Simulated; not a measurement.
# Sr2CuO3: the cost of one run

Computed with an electronic-structure code (DFT PBE+U, scalar-relativistic, plane waves, PAW, unless a step's input says otherwise).

## Step 1: The structure to begin with

Symmetry: Immm, No. 71, orthorhombic system. Conventional cell: a = 3.499 Å, b = 3.914 Å, c = 12.709 Å, α = 90.00°, β = 90.00°, γ = 90.00°. Sr (site symmetry mm2) is surrounded by 7 O at 2.52 to 2.63 Å. Cu (site symmetry mmm) is surrounded by 4 O at 1.96 Å. Around O (site symmetry mm2) lie 1 Cu at 1.96 Å and 5 Sr at 2.52 to 2.63 Å. Around O (site symmetry mmm) lie 2 Cu at 1.96 Å and 4 Sr at 2.57 Å.

Structure file:

```
Sr Cu O
1.0
     3.49900    0.00000    0.00000
     0.00000    7.82800    0.00000
     1.74950    1.95700    6.35450
Sr Cu O
4 2 6
Direct
  0.35240 0.42620 0.29520
  0.35240 0.92620 0.29520
  0.64760 0.07380 0.70480
  0.64760 0.57380 0.70480
  0.00000 0.25000 0.00000
  0.00000 0.75000 0.00000
  0.15400 0.32700 0.69200
  0.15400 0.82700 0.69200
  0.84600 0.17300 0.30800
  0.84600 0.67300 0.30800
  0.00000 0.00000 0.00000
  0.00000 0.50000 0.00000
```

The structure rests on an entry of the Crystallography Open Database; cell or positions may have been set otherwise for this series.

## Step 2: Single point: Sr2CuO3, moments +−

input.yaml reads:

```yaml
crystal:
  lattice:
    - [3.499, 0.0, 0.0]
    - [0.0, 7.828, 0.0]
    - [1.7495, 1.957, 6.3545]
  atoms:
    - { symbol: Sr, position: [0.3524, 0.4262, 0.2952] }
    - { symbol: Sr, position: [0.3524, 0.9262, 0.2952] }
    - { symbol: Sr, position: [0.6476, 0.0738, 0.7048] }
    - { symbol: Sr, position: [0.6476, 0.5738, 0.7048] }
    - { symbol: Cu, position: [0.0, 0.25, 0.0], spin: 1.0 }
    - { symbol: Cu, position: [0.0, 0.75, 0.0], spin: -1.0 }
    - { symbol: O, position: [0.154, 0.327, 0.692] }
    - { symbol: O, position: [0.154, 0.827, 0.692] }
    - { symbol: O, position: [0.846, 0.173, 0.308] }
    - { symbol: O, position: [0.846, 0.673, 0.308] }
    - { symbol: O, position: [0.0, 0.0, 0.0] }
    - { symbol: O, position: [0.0, 0.5, 0.0] }
magnetization:
  spin_polarized: true
scf:
  occupations: { method: gaussian, width: 0.02 }
output:
  forces: true
  stress: true
  populations: true
  write_density: true
  write_potential: true
  elf: true
  volumetric_format: npy
hamiltonian:
  hubbard:
    sites: [{ species: Cu, l: d, u_eff: 8.0 }]
    projectors: ortho-atomic
  xc: pbe
kpoints:
  mp_grid: { grid: [8, 4, 4] }
```

The run is started by

```
> dft run input.yaml --threads 4 --pin off --max-ram 8192MiB --backend cpu --events-out ev --progress --plain --runs-dir out
```

**Question.** How long does this run take on 4 threads of AMD EPYC 9R45 (Zen 5), shared host, and how much memory does it need?

About 16 s, with a peak of 1.6 GiB.
